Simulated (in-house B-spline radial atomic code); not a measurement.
# Mc⁷⁶⁺: ionisation energy by several methods

How far do functionals differ on the ionisation energy of Mc⁷⁶⁺? Each run solves Mc⁷⁶⁺ and then the next ion ([Kr] 4d2).

Program: in-house B-spline radial atomic code version 1. Level of theory: non-relativistic, several functionals, spin-polarised, exact exchange averaged over the configuration; spherical all-electron atom at the radial basis limit. These are calculated values, not measurements, unless marked.

## Step 1: The atom as given

```
element       : moscovium (Z = 115)
charge        : +76
electrons     : 39
configuration : [Kr] 4d3
nucleus       : point
```

Outer shells as boxes (Hund's rule):

[Kr] 4d3
```
[Kr] core
4d [↑ ][↑ ][↑ ][  ][  ]
```

Where spins are not typed, each open shell is filled with up spins first.

The configuration is taken from the isoelectronic series, and need not be the lowest at this charge.

## Step 2: PBE0, a global hybrid

Settings, as recorded:

```ini
Z = 115
electrons = 39.0
configuration = [Kr] 4d3
hamiltonian = nr
method = pbe0
spin_polarised = True
exact_exchange = averaged over the configuration
```

Launch:

```console
$ python run_scf.py task.json out
```

One command runs all members of the session, one after another, from task.json.

Main fields of the result record, rounded:

```text
{
  "status": "converged",
  "scf [iteration, energy, orbital gradient]": [
    [1, -37967.0877425, 21.5],
    [2, -38210.3221086, 2.32],
    [3, -38213.398968, 1.03],
    [4, -38213.9976227, 0.452],
    [5, -38214.1386836, 0.0538],
    [6, -38214.1408651, 0.000133],
    [7, -38214.1408651, 1.43e-06],
    [8, -38214.1408651, 1.98e-08]
  ],
  "energy [hartree]": {"total": -38214.1408651, "kinetic": 38211.8290024, "nuclear": -82025.4691048, "coulomb": 6011.08023077, "exact_exchange": -102.002072846, "xc": -309.578920611},
  "orbitals [hartree, bohr; first row names the columns]": [
    ["name", "occ", "eps", "<r>", "<r^2>", "<1/r>", "r_max", "density_at_nucleus", "spin_orbit_zeta"],
    ["1s up", 1.0, -6060.1118, 0.01313, 0.0002302, 114.43, 0.0087249, 479430.0, "-"],
    ["1s down", 1.0, -6060.1013, 0.01313, 0.0002302, 114.43, 0.0087249, 479430.0, "-"],
    ["2s up", 1.0, -1252.2088, 0.054434, 0.0034669, 27.43, 0.046894, 55035.0, "-"],
    ["2s down", 1.0, -1251.8727, 0.054433, 0.0034669, 27.432, 0.046891, 55044.0, "-"],
    ["2p up", 3.0, -1225.1758, 0.045798, 0.0025319, 27.47, 0.036206, "-", 169.77],
    ["2p down", 3.0, -1224.8837, 0.045794, 0.0025315, 27.473, 0.036201, "-", 169.82],
    ["3s up", 1.0, -465.77368, 0.13097, 0.019493, 11.243, 0.12387, 13826.0, "-"],
    ["3s down", 1.0, -465.57006, 0.13089, 0.019465, 11.252, 0.12384, 13847.0, "-"],
    ["3p up", 3.0, -452.70117, 0.12341, 0.017549, 11.207, 0.11549, "-", 41.906],
    ["3p down", 3.0, -452.5157, 0.12333, 0.017524, 11.213, 0.11547, "-", 41.947],
    ["3d up", 5.0, -428.9584, 0.10597, 0.012966, 11.138, 0.089096, "-", 7.2721],
    ["3d down", 5.0, -428.68678, 0.10596, 0.012961, 11.137, 0.089142, "-", 7.2682],
    ["4s up", 1.0, -234.82547, 0.24927, 0.069737, 5.8453, 0.24943, 4962.1, "-"],
    ["4s down", 1.0, -234.17882, 0.24953, 0.06987, 5.834, 0.24949, 4938.7, "-"],
    ["4p up", 3.0, -228.53786, 0.24394, 0.067258, 5.7996, 0.24362, "-", 14.892],
    ["4p down", 3.0, -227.81273, 0.24422, 0.067399, 5.7883, 0.24369, "-", 14.819],
    ["4d up", 3.0, -217.58746, 0.23058, 0.060697, 5.7128, 0.22716, "-", 2.5364]
  ],
  "sum_r [bohr^k]": {"-1": 713.2649, "1": 5.126605, "2": 1.022066},
  "density_at_nucleus [bohr^-3]": 1106515.0,
  "spin_density_at_nucleus [bohr^-3]": -8.3485,
  "mass_velocity [hartree]": -15274.21,
  "darwin [hartree]": 10644.02,
  "radius_at_0.001 [bohr]": 0.6651,
  "radius_enclosing_fraction [bohr]": {"0.5": 0.1077, "0.9": 0.2737, "0.99": 0.3914},
  "slater [hartree]": {
    "F0(4p up,4p up)": 3.6709,
    "F2(4p up,4p up)": 1.9064,
    "F0(4p up,4p down)": 3.6688,
    "F2(4p up,4p down)": 1.9059,
    "F0(4p up,4d up)": 3.7648,
    "F2(4p up,4d up)": 1.9087,
    "G1(4p up,4d up)": 2.248,
    "G3(4p up,4d up)": 1.4727,
    "F0(4p down,4p down)": 3.6668,
    "F2(4p down,4p down)": 1.9055,
    "F0(4p down,4d up)": 3.7625,
    "F2(4p down,4d up)": 1.9081,
    "F0(4d up,4d up)": 3.8874,
    "F2(4d up,4d up)": 1.9795,
    "F4(4d up,4d up)": 1.3541
  },
  "ionisation_energy [hartree]": 218.937712
}
```

It took 0.61 s on 1 thread, shared host.

The run also solves the next ion with the same method; the record keeps the difference, ionisation_energy. radius_at_0.001 is where the density falls to 0.001 electrons per bohr³.

Radial density 4πr²n(r) and radial functions P(r) = rR(r):

| r (bohr) | 4πr²n | 4p down | 4d up |
| --- | --- | --- | --- |
| 0.000889 | 8.957 | 0.0066 | 0.0001 |
| 0.00128 | 16.97 | 0.0133 | 0.0001 |
| 0.00184 | 30.84 | 0.0267 | 0.0004 |
| 0.00264 | 52.85 | 0.0524 | 0.0012 |
| 0.00379 | 83.76 | 0.1010 | 0.0035 |
| 0.00545 | 119.0 | 0.1892 | 0.0097 |
| 0.00783 | 145.5 | 0.3386 | 0.0263 |
| 0.0113 | 149.8 | 0.5699 | 0.0692 |
| 0.0162 | 142.2 | 0.8564 | 0.1692 |
| 0.0232 | 162.0 | 1.0859 | 0.3804 |
| 0.0334 | 209.5 | 0.9900 | 0.7664 |
| 0.0480 | 206.7 | 0.2509 | 1.2797 |
| 0.0690 | 182.1 | -0.9819 | 1.5738 |
| 0.0992 | 202.3 | -1.5168 | 0.9607 |
| 0.142 | 121.1 | -0.0843 | -0.7770 |
| 0.205 | 73.07 | 2.1091 | -2.3204 |
| 0.294 | 47.41 | 2.0972 | -1.9009 |
| 0.423 | 4.510 | 0.6576 | -0.5759 |
| 0.608 | 0.03140 | 0.0549 | -0.0503 |
| 0.873 | 6.456e-06 | 0.0008 | -0.0008 |

On the record's full grid the radial density has clear maxima near r = 0.0094, 0.040, 0.099 bohr.

## Step 3: TPSSh, a global hybrid

Changes to the settings of step 2:

```diff
@@ -4,3 +4,3 @@
 hamiltonian = nr
-method = pbe0
+method = tpssh
 spin_polarised = True
```

Results of the run:

```text
{
  "status": "converged",
  "iterations": 6,
  "energy [hartree]": {"total": -38213.9605559, "kinetic": 38211.6436469, "nuclear": -82024.9026673, "coulomb": 6011.12619844, "exact_exchange": -40.7999816763, "xc": -371.027752317},
  "orbitals [hartree, bohr; first row names the columns]": [
    ["name", "occ", "eps", "<r>"],
    ["1s up", 1.0, -6057.4953, 0.013127],
    ["1s down", 1.0, -6057.4938, 0.013127],
    ["2s up", 1.0, -1250.3878, 0.054432],
    ["2s down", 1.0, -1250.0937, 0.05443],
    ["2p up", 3.0, -1223.3435, 0.045798],
    ["2p down", 3.0, -1223.1102, 0.045794],
    ["3s up", 1.0, -464.91343, 0.13097],
    ["3s down", 1.0, -464.78488, 0.13089],
    ["3p up", 3.0, -451.87684, 0.12342],
    ["3p down", 3.0, -451.7454, 0.12335],
    ["3d up", 5.0, -428.23382, 0.10598],
    ["3d down", 5.0, -427.998, 0.10597],
    ["4s up", 1.0, -234.48548, 0.24924],
    ["4s down", 1.0, -233.88074, 0.24952],
    ["4p up", 3.0, -228.2356, 0.24393],
    ["4p down", 3.0, -227.58546, 0.24421],
    ["4d up", 3.0, -217.29435, 0.23063]
  ],
  "sum_r [bohr^k]": {"-1": 713.26, "1": 5.126904, "2": 1.022144},
  "ionisation_energy [hartree]": 218.917259
}
```

Wall time 0.44 s (1 thread, shared host).

Meta-GGA runs start from a PBE run whose iterations are not counted.

## Step 4: B3LYP, a global hybrid

Changes to the settings of step 3:

```diff
@@ -4,3 +4,3 @@
 hamiltonian = nr
-method = tpssh
+method = b3lyp
 spin_polarised = True
```

Results of the run:

```text
{
  "status": "converged",
  "iterations": 7,
  "energy [hartree]": {"total": -38214.7065549, "kinetic": 38212.0184643, "nuclear": -82025.7364193, "coulomb": 6011.30319553, "exact_exchange": -81.6008794788, "xc": -330.690915898},
  "orbitals [hartree, bohr; first row names the columns]": [
    ["name", "occ", "eps", "<r>"],
    ["1s up", 1.0, -6058.5627, 0.01313],
    ["1s down", 1.0, -6058.5517, 0.01313],
    ["2s up", 1.0, -1251.5308, 0.054436],
    ["2s down", 1.0, -1251.2095, 0.054435],
    ["2p up", 3.0, -1224.6008, 0.045796],
    ["2p down", 3.0, -1224.3244, 0.045792],
    ["3s up", 1.0, -465.4401, 0.131],
    ["3s down", 1.0, -465.23995, 0.13091],
    ["3p up", 3.0, -452.4113, 0.12342],
    ["3p down", 3.0, -452.22881, 0.12335],
    ["3d up", 5.0, -428.72198, 0.10597],
    ["3d down", 5.0, -428.46326, 0.10596],
    ["4s up", 1.0, -234.65042, 0.2493],
    ["4s down", 1.0, -234.03045, 0.24953],
    ["4p up", 3.0, -228.40531, 0.24393],
    ["4p down", 3.0, -227.72121, 0.24417],
    ["4d up", 3.0, -217.49752, 0.23055]
  ],
  "sum_r [bohr^k]": {"-1": 713.2673, "1": 5.126548, "2": 1.022055},
  "ionisation_energy [hartree]": 218.942668
}
```

Run time: 0.33 s. Hardware: 1 thread, shared host.

## Step 5: All methods side by side

| method | rung | total energy (hartree) | ΔSCF (eV) | −ε highest (eV) |
| --- | --- | --- | --- | --- |
| PBE0 | global hybrid | -38214.1409 | 5957.60 | 5920.86 (4d up) |
| TPSSh | global hybrid | -38213.9606 | 5957.04 | 5912.88 (4d up) |
| B3LYP | global hybrid | -38214.7066 | 5957.73 | 5918.41 (4d up) |

For the ionisation energy the methods span 0.69 eV, from TPSSh (5957.04 eV) to B3LYP (5957.73 eV), which is 0.012 % of the mean. No tabulated value is at hand. Relativistic terms that a run leaves out are large in so heavy an atom.

Cost against accuracy (CPU time on one thread of a shared host; * marks runs that also wrote radial tables):

| method | CPU time |
| --- | --- |
| B3LYP | 0.33 s |
| TPSSh | 0.44 s |
| PBE0* | 0.61 s |
